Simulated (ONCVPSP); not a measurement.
# An ONCV potential for Ba, from input to tests

Task: generate the file, and judge it by its errors in other configurations, its logarithmic derivatives, its ghosts and its cutoff.

Program: ONCVPSP 4.0.1. Reference atom: PBE, scalar-relativistic, spherical and spin-unpolarised. All values are calculated.

### Step 1. The design

Typed settings, in words:

* element: barium (Ba, Z = 56)
* type: optimised norm-conserving Vanderbilt (ONCV)
* frozen core: [Xe]
* valence charge: 2
* reference configuration: 6s1.75 6p0.25
* partial waves: 6s: rc 3.95 bohr, ncon 3, nbas 6, qcut 1.5 1/bohr, 2 projectors, debl 3.8 Ha; 6p: rc 3.85 bohr, ncon 4, nbas 9, qcut 2.3 1/bohr, 2 projectors, debl 1.8 Ha; d scattering state at 0.07 Ha: rc 3.35 bohr, ncon 4, nbas 9, qcut 2.5 1/bohr, 2 projectors, debl 2.5 Ha
* local potential: polynomial inside 2.70 bohr (lpopt 5, dvloc0 6 Ha)
* core correction: not asked for

### Step 2. The generation run

Contents of Ba.dat:

```
# ATOM AND REFERENCE CONFIGURATION
# atsym  z   nc   nv     iexc    psfile
  Ba 56.00   11    2        4      upf
#
#   n    l    f
    1    0    2.00
    2    0    2.00
    2    1    6.00
    3    0    2.00
    3    1    6.00
    3    2   10.00
    4    0    2.00
    4    1    6.00
    4    2   10.00
    5    0    2.00
    5    1    6.00
    6    0    1.75
    6    1    0.25
#
# PSEUDOPOTENTIAL AND OPTIMIZATION
# lmax
    2
#
#   l,   rc,      ep,       ncon, nbas, qcut
    0    3.95    0.00    3    6    1.50
    1    3.85    0.00    4    9    2.30
    2    3.35    0.07    4    9    2.50
#
# LOCAL POTENTIAL
# lloc, lpopt,  rc(5),   dvloc0
    4    5    2.70    6.00
#
# VANDERBILT-KLEINMAN-BYLANDER PROJECTORs
# l, nproj, debl
    0    2    3.80
    1    2    1.80
    2    2    2.50
#
# MODEL CORE CHARGE
# icmod, fcfact, rcfact
    0    0.00    0.00
#
# LOG DERIVATIVE ANALYSIS
# epsh1, epsh2, depsh
   -2.00    5.00    0.02
#
# OUTPUT GRID
# rlmax, drl
    6.00    0.01
#
# TEST CONFIGURATIONS
# ncnf
    4
# nvcnf
#   n    l    f
    2
    6    0    2.00
    6    1    0.00
#
    2
    6    0    1.00
    6    1    0.00
#
    2
    6    0    1.50
    6    1    0.00
#
    3
    6    0    1.00
    6    1    0.00
    5    2    1.00
#
```

On the command line:

```sh
$ oncvpsp.x < Ba.dat > Ba.out
```

The output, Ba.out (without the consistency checks and plot data):

```text
ONCVPSP  (Optimized Norm-Conservinng Vanderbilt PSeudopotential)
scalar-relativistic version 4.0.1

#   n    l    f        energy (Ha)
    1    0    2.00    -1.3693038E+03
    2    0    2.00    -2.1644097E+02
    2    1    6.00    -1.9407955E+02
    3    0    2.00    -4.5696451E+01
    3    1    6.00    -3.8528628E+01
    3    2   10.00    -2.8121572E+01
    4    0    2.00    -8.9743041E+00
    4    1    6.00    -6.6626258E+00
    4    2   10.00    -3.3067941E+00
    5    0    2.00    -1.2484295E+00
    5    1    6.00    -6.9920587E-01
    6    0    1.75    -1.2440511E-01
    6    1    0.25    -5.0617422E-02

Reference configufation results
  iterations    27
  all-electron total energy (Ha)   -8.13554635D+03

Begin loop to  construct optimized pseudo wave functions
and semi-local pseudopoentials for all angular momenta

   Wellstate for l =  0  n = 11
     eigenvalue =   3.6756
     asymptotic potential =   4.1756
     half-point radius =  6.8637

Calculating optimized projector #   1

 for l=   0

    Fraction of norm inside rc  0.335523
    Optimizing pswf for qcut=   1.50 a_B^-1,  ecut=   1.12 Ha
    Residual kinetic energy error=  7.57D-04 Ha

    Energy error per electron        Cutoff
         Ha          eV             Ha
         0.01000     0.27211        0.54
         0.00100     0.02721        1.05
         0.00010     0.00272        4.07
         0.00001     0.00027        6.45

Calculating optimized projector #   2

 for l=   0

    Fraction of norm inside rc  0.155803
    Optimizing pswf for qcut=   1.50 a_B^-1,  ecut=   1.12 Ha
    Residual kinetic energy error=  7.21D-01 Ha

    Energy error per electron        Cutoff
         Ha          eV             Ha
         0.01000     0.27211        9.26
         0.00100     0.02721       17.32
         0.00010     0.00272       40.27
         0.00001     0.00027       92.99

   Wellstate for l =  1  n =  9
     eigenvalue =   1.7494
     asymptotic potential =   2.2494
     half-point radius =  7.2311

Calculating optimized projector #   1

 for l=   1

    Fraction of norm inside rc  0.100837
    Optimizing pswf for qcut=   2.30 a_B^-1,  ecut=   2.66 Ha
    Residual kinetic energy error=  2.39D-04 Ha

    Energy error per electron        Cutoff
         Ha          eV             Ha
         0.01000     0.27211        0.23
         0.00100     0.02721        1.32
         0.00010     0.00272        6.94
         0.00001     0.00027       18.04

Calculating optimized projector #   2

 for l=   1

    Fraction of norm inside rc  0.179272
    Optimizing pswf for qcut=   2.30 a_B^-1,  ecut=   2.66 Ha
    Residual kinetic energy error=  3.63D-02 Ha

    Energy error per electron        Cutoff
         Ha          eV             Ha
         0.01000     0.27211        6.88
         0.00100     0.02721       22.12
         0.00010     0.00272       27.51
         0.00001     0.00027       39.78

WARNING wellstate: localized bound state found for n= 5 l= 2
WARNING this state with energy -0.08198579
WARNING will be used for the first projector

   Wellstate for l =  2  n =  8
     eigenvalue =   2.4180
     asymptotic potential =   2.9180
     half-point radius =  5.3807

Calculating optimized projector #   1

 for l=   2

    Fraction of norm inside rc  0.547338
    Optimizing pswf for qcut=   2.49 a_B^-1,  ecut=   3.11 Ha
    Residual kinetic energy error=  5.71D-03 Ha

    Energy error per electron        Cutoff
         Ha          eV             Ha
         0.01000     0.27211        2.79
         0.00100     0.02721        7.93
         0.00010     0.00272       25.49
         0.00001     0.00027       30.65

Calculating optimized projector #   2

 for l=   2

    Fraction of norm inside rc  0.236869
    Optimizing pswf for qcut=   2.49 a_B^-1,  ecut=   3.11 Ha
    Residual kinetic energy error=  7.48D-01 Ha

    Energy error per electron        Cutoff
         Ha          eV             Ha
         0.01000     0.27211        5.67
         0.00100     0.02721       19.82
         0.00010     0.00272       33.41
         0.00001     0.00027       39.51

Construct Vanderbilt / Kleinmman-Bylander projectors

B matrix Hermiticity error, ll=   0
   1   2    6.5448E-05

  Orthonormal projector coefficients  5.1895E+00  1.5061E+00

B matrix Hermiticity error, ll=   1
   1   2    2.9499E-05

  Orthonormal projector coefficients -6.2400E+00  8.8196E-01

B matrix Hermiticity error, ll=   2
   1   2    6.6815E-05

  Orthonormal projector coefficients -3.5911E+00 -1.0951E+00

Pseudoatom total energy   -0.530479

Diagnostic tests using Vanderbilt-Kleinman-Bylander pseudopotentials
  1 or more projectors used as specified by nproj input data

   l    rcore       rmatch      e in        delta e   norm test  slope test

   0   3.9700142   4.0905525  -0.1244051   0.0000068   0.9999375   0.9972034
run_diag: lschvkbbe ERROR   2   3   0  60  3.67559489E+00  4.09315438E+00
   0   3.9700142   4.0905525   3.6755949   0.4175595   0.7952620  20.7686392

   1   3.8530279   3.9700142  -0.0506174   0.0000002   1.0000190   1.0000183
   1   3.8530279   3.9700142   1.7493826   0.0000143   1.0001635   1.0001635

   2   3.3577519   3.4597005  -0.0819858   0.0000000   1.0000143   1.0000141
   2   3.3577519   3.4597005   2.4180142   0.0000007   1.0000517   1.0000517

 Testing for bound ghosts
   n   l    E NL Schr. Eq   E Basis Diag.   E Cutoff

   1   0       -0.124398       -0.123477      7.91

       1                       -1.308846     26.37  WARNING - GHOST(-)
   2   1       -0.050617       -0.044696     26.37

   3   2       -0.081986       -0.080812     39.27

 Testing for highly-localized positive-energy ghosts
       l    <radius>/rc     E Basis Diag.   E Cutoff

       0        0.522065        3.883963      7.91  WARNING - GHOST(+)

       0        0.825751        5.316059      7.91  WARNING - GHOST(+)

       0        0.736069        8.574559      7.91  WARNING - GHOST(+)

Test configuration 0

   n   l     f        eae           eps        diff
   1   0  2.0000-1369.30375648
   2   0  2.0000 -216.44097386
   2   1  6.0000 -194.07954815
   3   0  2.0000  -45.69645050
   3   1  6.0000  -38.52862777
   3   2 10.0000  -28.12157223
   4   0  2.0000   -8.97430410
   4   1  6.0000   -6.66262582
   4   2 10.0000   -3.30679410
   5   0  2.0000   -1.24842950
   5   1  6.0000   -0.69920587
   6   0  1.7500   -0.12440511   -0.12439833    6.78D-06
   6   1  0.2500   -0.05061742   -0.05061725    1.68D-07

    Total energies and differences
      AE_ref= -8.13554635D+03  AE_tst= -8.13554635D+03  dif=  0.00D+00
      PS_ref= -5.30479162D-01  PS_tst= -5.30479162D-01  dif= -6.66D-16
      PSP excitation error=  6.66D-16

Test configuration 1

   n   l     f        eae           eps        diff
   1   0  2.0000-1369.29264064
   2   0  2.0000 -216.42985192
   2   1  6.0000 -194.06843521
   3   0  2.0000  -45.68531165
   3   1  6.0000  -38.51749017
   3   2 10.0000  -28.11043303
   4   0  2.0000   -8.96320065
   4   1  6.0000   -6.65153335
   4   2 10.0000   -3.29572544
   5   0  2.0000   -1.23751751
   5   1  6.0000   -0.68855370
   6   0  2.0000   -0.11870029   -0.11874302   -4.27D-05

    Total energies and differences
      AE_ref= -8.13554635D+03  AE_tst= -8.13556470D+03  dif= -1.83D-02
      PS_ref= -5.30479162D-01  PS_tst= -5.48843712D-01  dif= -1.84D-02
      PSP excitation error=  1.81D-05

Test configuration 2

   n   l     f        eae           eps        diff
   1   0  2.0000-1369.50398918
   2   0  2.0000 -216.64096746
   2   1  6.0000 -194.27955283
   3   0  2.0000  -45.89629567
   3   1  6.0000  -38.72847327
   3   2 10.0000  -28.32143240
   4   0  2.0000   -9.17372085
   4   1  6.0000   -6.86197691
   4   2 10.0000   -3.50598332
   5   0  2.0000   -1.44575548
   5   1  6.0000   -0.89524465
   6   0  1.0000   -0.27872394   -0.27788652    8.37D-04

    Total energies and differences
      AE_ref= -8.13554635D+03  AE_tst= -8.13536764D+03  dif=  1.79D-01
      PS_ref= -5.30479162D-01  PS_tst= -3.51599745D-01  dif=  1.79D-01
      PSP excitation error= -1.67D-04

Test configuration 3

   n   l     f        eae           eps        diff
   1   0  2.0000-1369.39297433
   2   0  2.0000 -216.53009471
   2   1  6.0000 -194.16867885
   3   0  2.0000  -45.78550340
   3   1  6.0000  -38.61768157
   3   2 10.0000  -28.21063070
   4   0  2.0000   -9.06321213
   4   1  6.0000   -6.75151500
   4   2 10.0000   -3.39563435
   5   0  2.0000   -1.33665232
   5   1  6.0000   -0.78710384
   6   0  1.5000   -0.19627931   -0.19669440   -4.15D-04

    Total energies and differences
      AE_ref= -8.13554635D+03  AE_tst= -8.13548619D+03  dif=  6.02D-02
      PS_ref= -5.30479162D-01  PS_tst= -4.70191477D-01  dif=  6.03D-02
      PSP excitation error= -1.26D-04

Test configuration 4

   n   l     f        eae           eps        diff
   1   0  2.0000-1369.24733572
   2   0  2.0000 -216.38190134
   2   1  6.0000 -194.02063570
   3   0  2.0000  -45.63774621
   3   1  6.0000  -38.46992979
   3   2 10.0000  -28.06268795
   4   0  2.0000   -8.91596385
   4   1  6.0000   -6.60425467
   4   2 10.0000   -3.24818157
   5   0  2.0000   -1.19125722
   5   1  6.0000   -0.64623693
   6   0  1.0000   -0.10246653   -0.09900427    3.46D-03
   5   2  1.0000   -0.04969509   -0.05831709   -8.62D-03

    Total energies and differences
      AE_ref= -8.13554635D+03  AE_tst= -8.13551575D+03  dif=  3.06D-02
      PS_ref= -5.30479162D-01  PS_tst= -5.08383428D-01  dif=  2.21D-02
      PSP excitation error=  8.50D-03
```

Run time: 8.2 s. Hardware: 1 thread, shared host.

The projector energies used in the d channel were -0.082, 2.418 Ha; the program set a typed value aside.

Partial waves on a coarse radial grid (AE all-electron, PS pseudo):

```
r (bohr)    6p AE   6p PS    6s AE   6s PS
   0.198  -0.0708  0.0020  -0.0982  0.0062
   0.395   0.0506  0.0075   0.0805  0.0137
   0.593   0.1051  0.0154   0.1356  0.0239
   0.790   0.0274  0.0252  -0.0110  0.0375
   0.988  -0.0765  0.0371  -0.1619  0.0551
   1.185  -0.1507  0.0512  -0.2370  0.0765
   1.383  -0.1843  0.0666  -0.2359  0.1018
   1.580  -0.1821  0.0820  -0.1805  0.1303
   1.778  -0.1537  0.0968  -0.0939  0.1621
   1.975  -0.1087  0.1118   0.0048  0.1968
   2.173  -0.0543  0.1289   0.1039  0.2343
   2.370   0.0036  0.1482   0.1950  0.2741
   2.568   0.0616  0.1690   0.2753  0.3158
   2.765   0.1170  0.1899   0.3425  0.3578
   2.963   0.1689  0.2115   0.3974  0.3990
   3.160   0.2161  0.2359   0.4403  0.4367
   3.358   0.2587  0.2650   0.4728  0.4691
   3.555   0.2965  0.2974   0.4960  0.4942
   3.753   0.3298  0.3298   0.5113  0.5110
   3.950   0.3585  0.3585   0.5198  0.5198
   4.148   0.3829  0.3829   0.5222  0.5222
   4.345   0.4029  0.4029   0.5194  0.5194
   4.542   0.4188  0.4187   0.5121  0.5121
   4.740   0.4308  0.4308   0.5011  0.5011
   4.938   0.4393  0.4393   0.4869  0.4870
   5.135   0.4443  0.4443   0.4704  0.4704
```

### Step 3. The configuration tests of the same run

Excitation and ionisation energies from 6s1.75 6p0.25, with the error of the potential.

| valence configuration | charge | ΔE all-electron (eV) | error AE − PS (meV) |
| --- | --- | --- | --- |
| 6s2 6p0 | 0 | -0.499 | +0.5 |
| 6s1 6p0 | +1 | 4.863 | -4.5 |
| 6s1.5 6p0 | +0.5 | 1.637 | -3.4 |
| 5d1 6s1 6p0 | 0 | 0.833 | +231 |

### Step 4. Scattering by logarithmic derivatives

Taken from the files of the generation run. The phase is arctan(r·R′/R) of the radial function R, unwrapped, with energies in Ha. A pole is an energy at which the radial function vanishes at the test radius. The pseudo phase is shifted by a multiple of π to meet the all-electron one at the reference energy. Levels narrower than the energy grid can be missing from the poles. n/a: a narrow level or a reset projector energy made the automatic matching unsafe. The last column is the largest difference on the grid between −0.5 and +0.5 Ha.

```tsv
channel	radius (bohr)	reference (Ha)	poles AE	poles PS	window around the reference with phases within 0.05 rad (Ha)	largest difference near zero (rad)
s	4.02	-0.12	0.44, 2.47	0.78, 3.84	n/a	n/a
p	3.90	-0.05	-0.67, 0.89, 3.18	-1.27, 0.89, 3.45	-0.5 to 3.7	0.018
d	3.40	-0.08	0.24, 2.36	0.24, 2.36	below 0.8	0.005
```

Phases (rad) along the scan:

```
E (Ha)     s AE     s PS    d AE    d PS
 -1.98    1.414   -1.712   1.391   1.392
 -1.62    1.389   -1.731   1.366   1.367
 -1.26    0.991   -1.762   1.328   1.329
 -0.90   -1.842   -1.820   1.258   1.259
 -0.54   -2.028   -1.990   1.066   1.069
 -0.18   -3.467   -3.459  -0.446  -0.445
  0.18   -4.565   -4.528  -1.524  -1.521
  0.54   -4.755   -4.670  -1.778  -1.766
  0.90   -4.940   -4.727  -2.399  -2.302
  1.26   -6.364   -4.762  -4.234  -4.186
  1.62   -7.631   -4.790  -4.545  -4.538
  1.98   -7.772   -4.817  -4.648  -4.646
  2.34   -7.836   -4.847  -4.710  -4.710
  2.70   -7.885   -4.886  -4.766  -4.765
  3.06   -7.946   -4.947  -4.840  -4.832
  3.42   -8.091   -5.082  -5.020  -4.962
  3.78   -9.911   -7.410  -6.546  -5.539
  4.14  -10.808   -8.523  -7.589  -7.334
  4.50  -10.911  -10.082  -7.729  -7.638
  4.86  -10.956  -10.679  -7.787  -7.728
```

### Step 5. Convergence and ghost test

From the same output: the cutoffs (Ha) at which the residual kinetic energy of the hardest occupied pseudo-wave falls to 1 and 0.1 mHa per electron are 1.3 Ha and 6.9 Ha.

The program's own ghost test: GHOST(-) flagged for p at -35.6 eV; GHOST(+) flagged for s at 105.7 eV, s at 144.7 eV, s at 233.3 eV.

Cutoff (Ha) at which the first wave of each channel reaches a given error (Ha per electron):

```
  error    s     p     d
1.0e-02  0.5   0.2   2.8
3.2e-03  0.8   0.4   3.8
1.0e-03  1.1   1.3   7.9
3.2e-04  1.9   2.6  21.5
1.0e-04  4.1   6.9  25.5
3.2e-05  5.3  15.7  27.5
1.0e-05  6.4  18.0  30.6
```

### Step 6. Results

| quantity | value |
| --- | --- |
| cutoffs for 1 and 0.1 mHa per electron, occupied waves | 1.3 Ha and 6.9 Ha |
| bound ghosts | p at -35.62 eV |
| GHOST(+) flags | s at 106 eV, s at 145 eV (1 near or above the test basis's cutoff) |
| largest test error (AE − PS) | +231 meV, for 5d1 6s1 6p0 |
| largest phase difference near zero energy, channels read | 0.018 rad |
| projector energies reset by the program | d: -0.082, 2.418 Ha |

**Reading.** It has a bound ghost (p), a state that the atom doesn't have, and that rules the file out. The worst unpolarised test, 5d1 6s1 6p0, is off by 231 meV on 0.8 eV; by total energies transferability rates as poor. It counts as soft on the atom at that tolerance, with 1.3 Ha needed at the looser tolerance. The tighter tolerance needs 6.9 Ha, and converged work needs a cutoff nearer that. At the looser tolerance the 6p wave is the slowest; 6s needs 1 Ha. That counts occupied waves only; other projectors can need more. Near zero energy the phases of the channels with partial waves that could be evaluated agree within 0.018 rad. The program also flags highly localised states, GHOST(+) (s).
